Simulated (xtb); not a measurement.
# C2H9InO (SMILES [CH3][InH-]([CH3])[OH2+]): GFN2-xTB

Wanted: a geometry optimisation of C2H9InO. 

The results are computed with xtb 6.7.1 later snapshot.

2 further runs of the same task are left out: 2 set aside as unsound or not needed.

### 1 The structure to begin with

The species is C2H9InO (13 atoms), meant as a singlet with charge 0. As SMILES, `[CH3][InH-]([CH3])[OH2+]`. All atoms were displaced at random from a relaxed shape. The run starts from this shape.

Bond lengths: C1–In2 2.309 Å, In2–C3 2.084 Å, In2–O4 2.496 Å, C1–H5 1.088 Å, C1–H6 1.055 Å, C1–H7 1.090 Å, In2–H8 1.639 Å, C3–H9 1.150 Å, C3–H10 1.189 Å, C3–H11 1.202 Å, O4–H12 0.936 Å, O4–H13 0.989 Å. Some angles: C1–In2–C3 117.7°, C1–In2–O4 89.2°, C3–In2–O4 93.3°, C1–In2–H8 119.4°, C3–In2–H8 121.4°, O4–In2–H8 99.5°, In2–C1–H5 108.4°, In2–C1–H6 109.6°, In2–C1–H7 109.4°, In2–C3–H9 116.5°.

### 2 A geometry optimisation at GFN2-xTB

The input, detailed.inp:

```
$opt
   hessian=old
$end
```

The input, input.xyz:

```xyz
13

C     -1.155040     1.643250    -0.485710
In    -0.277900    -0.475590    -0.758490
C      1.771840    -0.720590    -0.475500
O     -0.811630    -0.965410     1.629830
H     -1.000270     2.200740    -1.407180
H     -0.611260     2.158520     0.257600
H     -2.189950     1.566400    -0.153380
H     -1.183250    -1.634100    -1.481970
H      2.445400    -0.489800    -1.378540
H      2.197550     0.002280     0.367160
H      2.009090    -1.809860    -0.027120
H     -0.003520    -1.195820     2.041970
H     -1.237710    -0.163660     2.022170
```

Command:

```bash
$ xtb input.xyz --input detailed.inp --opt tight --gfn2 > input.out
```

The program printed:

```text
* xtb version 6.7.1
[...]
          :  # basis functions                  31          :
[...]
          :  # electrons                        26          :
[...]
          :  Hamiltonian                  GFN2-xTB          :
[...]
          :  net charge                          0          :
          :  unpaired electrons                  0          :
[...]
   *** convergence criteria satisfied after 12 iterations ***
[...]
   *** GEOMETRY OPTIMIZATION CONVERGED AFTER 16 ITERATIONS ***
[...]
   *** convergence criteria satisfied after 3 iterations ***
[...]
         ::                     SUMMARY                     ::
         :::::::::::::::::::::::::::::::::::::::::::::::::::::
         :: total energy             -14.095762410248 Eh    ::
         :: gradient norm              0.000385461103 Eh/a0 ::
         :: HOMO-LUMO gap              4.675736624932 eV    ::
         ::.................................................::
         :: SCC energy               -14.241010498270 Eh    ::
         :: -> isotropic ES            0.037666786121 Eh    ::
         :: -> anisotropic ES          0.005908332388 Eh    ::
         :: -> anisotropic XC          0.004085251169 Eh    ::
         :: -> dispersion             -0.005806381058 Eh    ::
         :: repulsion energy           0.145248088022 Eh    ::
         :: add. restraining           0.000000000000 Eh    ::
         :: total charge              -0.000000000000 e     ::
         :::::::::::::::::::::::::::::::::::::::::::::::::::::
[...]
        13        2.0000           -0.3626262              -9.8676 (HOMO)
        14                         -0.1907961              -5.1918 (LUMO)
[...]
     #   Z          covCN         q      C6AA      α(0)
     1   6          3.620    -0.168    24.307     7.109
     2  49          3.039     0.055   280.402    31.595
     3   6          3.620    -0.169    24.313     7.110
     4   8          2.055    -0.467    22.137     6.354
     5   1          0.925     0.035     2.513     2.479
     6   1          0.925     0.035     2.523     2.484
     7   1          0.925     0.037     2.492     2.469
     8   1          0.899    -0.114     6.081     3.858
     9   1          0.925     0.035     2.515     2.480
    10   1          0.925     0.034     2.524     2.484
    11   1          0.925     0.036     2.498     2.472
    12   1          0.805     0.325     0.650     1.267
    13   1          0.805     0.325     0.650     1.267
[...]
molecular dipole:
                 x           y           z       tot (Debye)
 q only:        0.131       0.207       1.513
   full:        0.296       0.415       1.689       4.484
molecular quadrupole (traceless):
[...]
          | TOTAL ENERGY              -14.095762410248 Eh   |
          | GRADIENT NORM               0.000385461103 Eh/α |
          | HOMO-LUMO GAP               4.675736624932 eV   |
           -------------------------------------------------
[...]
```

Standard error:

```text
normal termination of xtb
```

It also wrote xtbopt.xyz:

```text
13
 energy: -14.095762410248 gnorm: 0.000385461103 xtb: 6.7.1
C           -1.16526669387229        1.65668529687519       -0.49928102291783
In          -0.27892612753701       -0.36698737313961       -0.75963674673237
C            1.88644324711586       -0.73875228260980       -0.40988187839609
O           -0.83166357361181       -0.98344417073404        1.59185598051658
H           -1.17529908051412        2.20560309325707       -1.43940692483376
H           -0.56507302336322        2.22478445390219        0.21410668424398
H           -2.19037934543383        1.60135969886235       -0.13225017924846
H           -1.22653780352336       -1.60538453515887       -1.51140856454899
H            2.45541253259863       -0.64061492353713       -1.33316903549582
H            2.27024929728293       -0.00424798694039        0.30044339095946
H            2.06361718592999       -1.73850099372253       -0.01283793078104
H           -0.04416845127717       -1.24147397648992        2.08071335987425
H           -1.24505816379499       -0.25266630056458        2.06159286736014
```

Run time: 0.07 s. Hardware: 1 thread of Arm Neoverse V2, shared host.

Step by step:

```
step  energy from the first frame kept (eV)
   0                                 0.0000
   1                                -0.5491
   2                                -0.6118
   3                                -0.6252
   4                                -0.6267
   5                                -0.6280
   6                                -0.6284
   7                                -0.6287
   8                                -0.6289
   9                                -0.6291
  10                                -0.6292
  11                                -0.6292
  12                                -0.6293
  13                                -0.6293
  14                                -0.6294
  15                                -0.6294
```

After the run. Bond lengths: C1–In2 2.225 Å, In2–C3 2.225 Å, In2–O4 2.493 Å, C1–H5 1.089 Å, C1–H6 1.092 Å, C1–H7 1.090 Å, In2–H8 1.731 Å, C3–H9 1.089 Å, C3–H10 1.091 Å, C3–H11 1.090 Å, O4–H12 0.962 Å, O4–H13 0.962 Å. Some angles: C1–In2–C3 121.4°, C1–In2–O4 91.5°, C3–In2–O4 91.5°, C1–In2–H8 118.9°, C3–In2–H8 118.8°, O4–In2–H8 96.4°, In2–C1–H5 111.2°, In2–C1–H6 109.3°, In2–C1–H7 111.6°, In2–C3–H9 111.1°.

### 3 Results

At GFN2-xTB:

| quantity | value |
| --- | --- |
| total energy at the end | -14.09576 Eh |
| dipole moment | 4.48 D |
| HOMO energy | -9.87 eV |
| LUMO energy | -5.19 eV |
| HOMO–LUMO gap | 4.68 eV |
| dispersion energy | -15.24 kJ/mol |
| mean polarisability (D4 model) | 73.4 bohr³ |

**Reading.** At the final geometry: Bond lengths: C1–In2 2.225 Å, In2–C3 2.225 Å, In2–O4 2.493 Å, C1–H5 1.089 Å, C1–H6 1.092 Å, C1–H7 1.090 Å, In2–H8 1.731 Å, C3–H9 1.089 Å, C3–H10 1.091 Å, C3–H11 1.090 Å, O4–H12 0.962 Å, O4–H13 0.962 Å. Some angles: C1–In2–C3 121.4°, C1–In2–O4 91.5°, C3–In2–O4 91.5°, C1–In2–H8 118.9°, C3–In2–H8 118.8°, O4–In2–H8 96.4°, In2–C1–H5 111.2°, In2–C1–H6 109.3°, In2–C1–H7 111.6°, In2–C3–H9 111.1°. The optimisation took 16 steps and changed the energy by -0.629 eV. Mulliken charges run from -0.47 on O4 to +0.32 on H13.
